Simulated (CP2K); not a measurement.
# CH8ClSi3 (SMILES [CH2][SiH2][SiH2][SiH2]Cl): PM6, part 2 of 2

CP2K 2026.2. The steps go on from the part before.

## 3. The singlet anion

Input file gas.inp:

```
&GLOBAL
   PROJECT_NAME gas
   RUN_TYPE ENERGY_FORCE
   PRINT_LEVEL MEDIUM
&END GLOBAL

&FORCE_EVAL
   METHOD QUICKSTEP
   &DFT
      CHARGE -1
      MULTIPLICITY 1
      ! Quickstep
      &QS
         METHOD PM6
         EPS_DEFAULT 1.0E-10
         &SE
            &COULOMB
               CUTOFF [angstrom] 50
               RC_RANGE [angstrom] 0
            &END COULOMB
            &EXCHANGE
               CUTOFF [angstrom] 50
               RC_RANGE [angstrom] 0
            &END EXCHANGE
         &END SE
      &END QS
      &POISSON
         PERIODIC NONE
         POISSON_SOLVER ANALYTIC
      &END POISSON
      ! SCF settings
      &SCF
         SCF_GUESS ATOMIC
         EPS_SCF 1.0E-06
         MAX_SCF 30
         &OT ON
            MINIMIZER DIIS
            PRECONDITIONER FULL_ALL
         &END OT
         &OUTER_SCF
            EPS_SCF 1.0E-06
            MAX_SCF 8
         &END OUTER_SCF
      &END SCF
      &PRINT
         &MOMENTS
            PERIODIC F
            REFERENCE COM
            MAX_MOMENT 1
         &END MOMENTS
         &MO_CUBES
            NLUMO 5
            NHOMO -1
            WRITE_CUBE F
         &END MO_CUBES
         &HIRSHFELD OFF
         &END HIRSHFELD
      &END PRINT
   &END DFT
   ! atoms, cell and kinds
   &SUBSYS
      &CELL
         ABC [angstrom] 21 20.5 21.1
         PERIODIC NONE
      &END CELL
      &COORD
         C     -1.461220     1.413370     1.270170
         Si    -1.323000    -0.380370     1.007260
         Si     0.846660    -0.951960     0.257630
         Si     1.373690    -0.122560    -1.840170
         Cl     1.161190     1.899330    -1.808320
         H     -1.189940     1.885710     2.198430
         H     -1.635290     2.100160     0.459260
         H     -2.257790    -0.846450    -0.028130
         H     -1.591730    -1.121810     2.245280
         H      1.845860    -0.516240     1.247250
         H      1.022220    -2.414400     0.222900
         H      2.733370    -0.353210    -2.332710
         H      0.475990    -0.591570    -2.898860
      &END COORD
      &TOPOLOGY
         &CENTER_COORDINATES
         &END CENTER_COORDINATES
      &END TOPOLOGY
   &END SUBSYS
   &PRINT
      &FORCES ON
      &END FORCES
   &END PRINT
&END FORCE_EVAL
```

Started as:

```
$ OMP_NUM_THREADS=1 cp2k.psmp -i gas.inp > gas.out 2>&1
```

The program printed:

```text
CP2K| version string:                                       CP2K version 2026.2
 CP2K| Input file name                                                   gas.inp

 GLOBAL| Basis set file name                                           BASIS_SET
 GLOBAL| Potential file name                                           POTENTIAL
 GLOBAL| Coordinate file name                                      __STD_INPUT__
 GLOBAL| Method name                                                        CP2K
 GLOBAL| Project name                                                        gas
 GLOBAL| Run type                                                   ENERGY_FORCE
 GLOBAL| FFT library                                                       FFTW3
 GLOBAL| Diagonalization library                                       ScaLAPACK
 GLOBAL| Global print level                                               MEDIUM
 GLOBAL| Total number of message passing processes                             1
 GLOBAL| Number of threads for this process                                    1
 GLOBAL| CPU model name                                 Intel(R) Xeon(R) 6975P-C

 CELL| Volume [angstrom^3]:                                          9083.550000
 CELL| Vector a [angstrom]:      21.000     0.000     0.000   |a| =    21.000000
 CELL| Vector b [angstrom]:       0.000    20.500     0.000   |b| =    20.500000
 CELL| Vector c [angstrom]:       0.000     0.000    21.100   |c| =    21.100000
 CELL| Angle (b,c), alpha [degree]:                                    90.000000
 CELL| Angle (a,c), beta  [degree]:                                    90.000000
 CELL| Angle (a,b), gamma [degree]:                                    90.000000
 CELL| Numerically orthorhombic:                                             YES
 CELL| Periodicity                                                          NONE

 GENERATE|  Preliminary Number of Bonds generated:                             0
 GENERATE|  Achieved consistency in connectivity generation.

                                   2008 - 2015

 SEMIEMPIRICAL|                             Coulomb Integral cutoff/taper values
 SEMIEMPIRICAL| Cutoff [a.u.]                                             94.486
 SEMIEMPIRICAL| Taper  [a.u.]                                             94.486
 SEMIEMPIRICAL| Range  [a.u.]                                              0.000

 SEMIEMPIRICAL|                            Exchange Integral cutoff/taper values
 SEMIEMPIRICAL| Cutoff [a.u.]                                             94.486
 SEMIEMPIRICAL| Taper  [a.u.]                                             94.486
 SEMIEMPIRICAL| Range  [a.u.]                                              0.000

 ATOMIC KIND INFORMATION

  1. Atomic kind: C                                     Number of atoms:       1

     Orbital Basis Set                                             Carbon_STO-6G

       Number of orbital shell sets:                                           2
       Number of orbital shells:                                               2
       Number of primitive Cartesian functions:                               12
       Number of Cartesian basis functions:                                    4
       Number of spherical basis functions:                                    4
       Norm type:                                                              2

     AE Potential information for                                         Carbon
       Gaussian exponent of the core charge distribution:               3.373250
       Electronic configuration (s p d ...):                       2   2   0   0

  2. Atomic kind: Si                                    Number of atoms:       3

     Orbital Basis Set                                            Silicon_STO-6G

       Number of orbital shell sets:                                           3
       Number of orbital shells:                                               3
       Number of primitive Cartesian functions:                               18
       Number of Cartesian basis functions:                                   10
       Number of spherical basis functions:                                    9
       Norm type:                                                              2

     AE Potential information for                                        Silicon
       Gaussian exponent of the core charge distribution:               1.623245
       Electronic configuration (s p d ...):                       2   2   0   0

  3. Atomic kind: Cl                                    Number of atoms:       1

     Orbital Basis Set                                           Chlorine_STO-6G

       Number of orbital shell sets:                                           3
       Number of orbital shells:                                               3
       Number of primitive Cartesian functions:                               18
       Number of Cartesian basis functions:                                   10
       Number of spherical basis functions:                                    9
       Norm type:                                                              2

     AE Potential information for                                       Chlorine
       Gaussian exponent of the core charge distribution:               2.040608
       Electronic configuration (s p d ...):                       2   5   0   0

  4. Atomic kind: H                                     Number of atoms:       8

     Orbital Basis Set                                           Hydrogen_STO-6G

       Number of orbital shell sets:                                           1
       Number of orbital shells:                                               1
       Number of primitive Cartesian functions:                                6
       Number of Cartesian basis functions:                                    1
       Number of spherical basis functions:                                    1
       Norm type:                                                              2

     AE Potential information for                                       Hydrogen
       Gaussian exponent of the core charge distribution:              12.500000
       Electronic configuration (s p d ...):                       1   0   0   0

 MOLECULE KIND INFORMATION

 All atoms are their own molecule, skipping detailed information

 TOTAL NUMBERS AND MAXIMUM NUMBERS

  Total number of            - Atomic kinds:                                   4
                             - Atoms:                                         13
                             - Shell sets:                                    22
                             - Shells:                                        22
                             - Primitive Cartesian functions:                132
                             - Cartesian basis functions:                     52
                             - Spherical basis functions:                     48

  Maximum angular momentum of the orbital basis functions:                     2

 MODULE QUICKSTEP: ATOMIC COORDINATES IN ANGSTROM

   Atom Kind Element         X             Y             Z       Z(eff)     Mass
      1    1 C     6      8.800990     11.820490     12.146960   4.0000  12.0107
      2    2 Si   14      8.939210     10.026750     11.884050   4.0000  28.0855
      3    2 Si   14     11.108870      9.455160     11.134420   4.0000  28.0855
[... 9 lines of this table left out ...]
     13    4 H     1     10.738200      9.815550      7.977930   1.0000   1.0079

 SCF PARAMETERS         Density guess:                                    ATOMIC
                        --------------------------------------------------------
                        max_scf:                                              30
                        max_scf_history:                                       0
                        max_diis:                                              4
                        --------------------------------------------------------
                        eps_scf:                                        1.00E-06
                        eps_scf_history:                                0.00E+00
                        eps_diis:                                       0.00E+00
                        eps_eigval:                                     1.00E-05
                        --------------------------------------------------------
                        level_shift [a.u.]:                             0.000000
                        --------------------------------------------------------
                        Outer loop SCF in use
                        No variables optimised in outer loop
                        eps_scf                                         1.00E-06
                        max_scf                                                8
                        No outer loop optimization
                        step_size                                       5.00E-01

 PW_GRID| Information for grid number                                          1
 PW_GRID| Cutoff [a.u.]                                                      1.0
 PW_GRID| spherical cutoff:                                                   NO
 PW_GRID|   Bounds   1             -9       8                Points:          18
 PW_GRID|   Bounds   2             -9       8                Points:          18
 PW_GRID|   Bounds   3             -9       8                Points:          18
 PW_GRID| Volume element (a.u.^3)   10.51         Volume (a.u.^3)     61298.8346
 PW_GRID| Grid span                                                    FULLSPACE

 POISSON| Solver                                                        ANALYTIC
 POISSON| Periodicity                                                       NONE

 Extrapolation method: initial_guess

 Number of electrons:                                                         32
 Number of occupied orbitals:                                                 16
 Number of molecular orbitals:                                                16

 Number of orbital functions:                                                 48
 Number of independent orbital functions:                                     48

 SCF WAVEFUNCTION OPTIMIZATION

  ----------------------------------- OT ---------------------------------------
  Minimizer      : DIIS                : direct inversion
                                         in the iterative subspace
                                         using   7 DIIS vectors
                                         safer DIIS on
  Preconditioner : FULL_ALL            : diagonalization, state selective
  Precond_solver : DEFAULT
  stepsize       :    0.15000000                  energy_gap     :    0.08000000
  eps_taylor     :   0.10000E-15                  max_taylor     :             4
  ----------------------------------- OT ---------------------------------------

  Step     Update method      Time    Convergence         Total energy    Change
  ------------------------------------------------------------------------------
     1 OT DIIS     0.15E+00    0.0     0.21461227       -20.6094261526 -2.06E+01
     2 OT DIIS     0.15E+00    0.0     0.20011598       -23.5939550561 -2.98E+00
     3 OT DIIS     0.15E+00    0.0     0.13314876       -24.9543002442 -1.36E+00
[... 26 lines of this table left out ...]
    30 OT DIIS     0.15E+00    0.0     0.00065294       -25.9197035233 -2.06E-05

  Leaving inner SCF loop after reaching    30 steps.

  Core-core repulsion energy [eV]:                           1691.15696836101233
  Core Hamiltonian energy [eV]:                             -1092.82651837802746
  Two-electron integral energy [eV]:                        -2607.28290400749393
  Electronic energy [eV]:                                   -2396.46797038177419

  Total energy [eV]:                                         -705.31100202076220

  Atomic reference energy [eV]:                               704.21459466754379
  Heat of formation [kcal/mol]:                               -25.28375621536440

  outer SCF iter =    1 RMS gradient =   0.65E-03 energy =        -25.9197035233

  ----------------------------------- OT ---------------------------------------
  Minimizer      : DIIS                : direct inversion
                                         in the iterative subspace
                                         using   7 DIIS vectors
                                         safer DIIS on
  Preconditioner : FULL_ALL            : diagonalization, state selective
  Precond_solver : DEFAULT
  stepsize       :    0.15000000                  energy_gap     :    0.08000000
  eps_taylor     :   0.10000E-15                  max_taylor     :             4
  ----------------------------------- OT ---------------------------------------

  Step     Update method      Time    Convergence         Total energy    Change
  ------------------------------------------------------------------------------
     1 OT DIIS     0.15E+00    0.0     0.00123540       -25.9197376949 -3.42E-05
     2 OT DIIS     0.15E+00    0.0     0.00074564       -25.9198778468 -1.40E-04
     3 OT DIIS     0.15E+00    0.0     0.00023702       -25.9199632254 -8.54E-05
[... 5 lines of this table left out ...]
     9 OT DIIS     0.15E+00    0.0     0.00000098       -25.9199815143 -2.43E-09

  *** SCF run converged in     9 steps ***

  Core-core repulsion energy [eV]:                           1691.15696836101233
  Core Hamiltonian energy [eV]:                             -1092.45910277224380
  Two-electron integral energy [eV]:                        -2608.03286426115164
  Electronic energy [eV]:                                   -2396.47553490281962

  Total energy [eV]:                                         -705.31856654180729

  Atomic reference energy [eV]:                               704.21459466754379
  Heat of formation [kcal/mol]:                               -25.45819822857111

  outer SCF iter =    2 RMS gradient =   0.98E-06 energy =        -25.9199815143
  outer SCF loop converged in   2 iterations or   39 steps

 POPULATION ANALYSIS

  # Atom   Element   Kind        Atomic population                    Net charge
       1      C         1                 4.813667                     -0.813667
       2      Si        2                 4.158794                     -0.158794
       3      Si        2                 4.292117                     -0.292117
[... 9 lines of this table left out ...]
      13      H         4                 1.013115                     -0.013115
 # Total charge                          32.000000                     -1.000000

 SE_DIPOLE| Dipole type                                             non-periodic
 SE_DIPOLE| Moment [a.u.]          -2.16724394       0.45413252       2.11149582
 SE_DIPOLE| Moment [Debye]         -5.50858410       1.15428961       5.36688654
 SE_DIPOLE| Derivative [a.u.]       0.00000000       0.00000000       0.00000000

 *** WARNING in qs_scf_post_se.F:140 :: Printing of MO cube files not ***
 *** implemented for Semi-Empirical method.                           ***

 ENERGY| Total FORCE_EVAL ( QS ) energy [hartree]            -25.919981514494808

 FORCES| Atomic forces [hartree/bohr]
 FORCES|   Atom     x               y               z               |f|
 FORCES|      1  8.45399929E-03 -4.76622240E-02 -6.66365176E-03   4.88626847E-02
 FORCES|      2  1.51431332E-02  7.05134446E-02 -1.82704157E-03   7.21442889E-02
 FORCES|      3 -3.53268115E-02  1.53728921E-02 -1.57743164E-02   4.16309798E-02
[... 10 lines of this table left out ...]
 FORCES| Sum     4.51028104E-17 -5.55111512E-17 -8.32667268E-17
 FORCES| Total atomic force                                       1.09768389E-16

 MEMORY| Estimated peak process memory [MiB]                                 190

 -------------------------------------------------------------------------------
 ----                             MULTIGRID INFO                            ----
 -------------------------------------------------------------------------------
 total grid count     :          2970              cutoff [a.u.]            1.00

 -------------------------------------------------------------------------------
 -                                                                             -
 -                                T I M I N G                                  -
 -                                                                             -
 -------------------------------------------------------------------------------
 SUBROUTINE                       CALLS  ASD         SELF TIME        TOTAL TIME
                                MAXIMUM       AVERAGE  MAXIMUM  AVERAGE  MAXIMUM
 CP2K                                 1  1.0    0.004    0.004    0.388    0.388
 qs_forces                            1  2.0    0.000    0.000    0.377    0.377
 qs_energies                          1  3.0    0.000    0.000    0.370    0.370
 scf_env_do_scf                       1  4.0    0.000    0.000    0.366    0.366
 scf_env_do_scf_inner_loop           39  5.0    0.002    0.002    0.351    0.351
 qs_scf_new_mos                      39  6.0    0.000    0.000    0.305    0.305
 qs_scf_loop_do_ot                   39  7.0    0.000    0.000    0.305    0.305
 ot_scf_mini                         39  8.0    0.000    0.000    0.291    0.291
 dbcsr_multiply_generic             842 11.2    0.015    0.015    0.263    0.263
 ot_mini                             39  9.0    0.000    0.000    0.192    0.192
 qs_ot_get_derivative                39 10.0    0.000    0.000    0.150    0.150
 make_m2s                          1684 12.2    0.008    0.008    0.128    0.128
 qs_ot_get_derivative_diag           29 11.0    0.000    0.000    0.093    0.093
 make_images                       1684 13.2    0.017    0.017    0.080    0.080
 qs_ot_get_p                         41  8.9    0.000    0.000    0.075    0.075
 -------------------------------------------------------------------------------

 -------------------------------------------------------------------------------
```

Run time: 1.3 s. Hardware: 1 thread of Intel Xeon 6975P-C (Granite Rapids), shared host; peak memory 0.19 GiB.

## 4. Summary of results

This closing draws on all 2 parts.

Level: PM6.

| quantity | value |
| --- | --- |
| doublet CH8ClSi3: total energy | -25.86294 Eh |
| doublet CH8ClSi3: dipole moment | 1.17 D |
| doublet CH8ClSi3: heat of formation at this unrelaxed shape | 10.3 kcal/mol |
| doublet CH8ClSi3: largest force on an atom | 1.859 eV/Å |
| singlet anion: total energy | -25.91998 Eh |
| singlet anion: heat of formation at this unrelaxed shape | -25.5 kcal/mol |
| singlet anion: largest force on an atom | 3.710 eV/Å |
| vertical electron affinity (to the singlet anion) | 1.552 eV |

**Reading.** At fixed nuclei the extra electron is bound by 1.55 eV (36 kcal/mol). The largest force (doublet CH8ClSi3) is 1.86 eV/Å: the shape isn't a stationary point for this species at this level. A minimal valence basis can't be trusted even for the sign of an electron affinity.
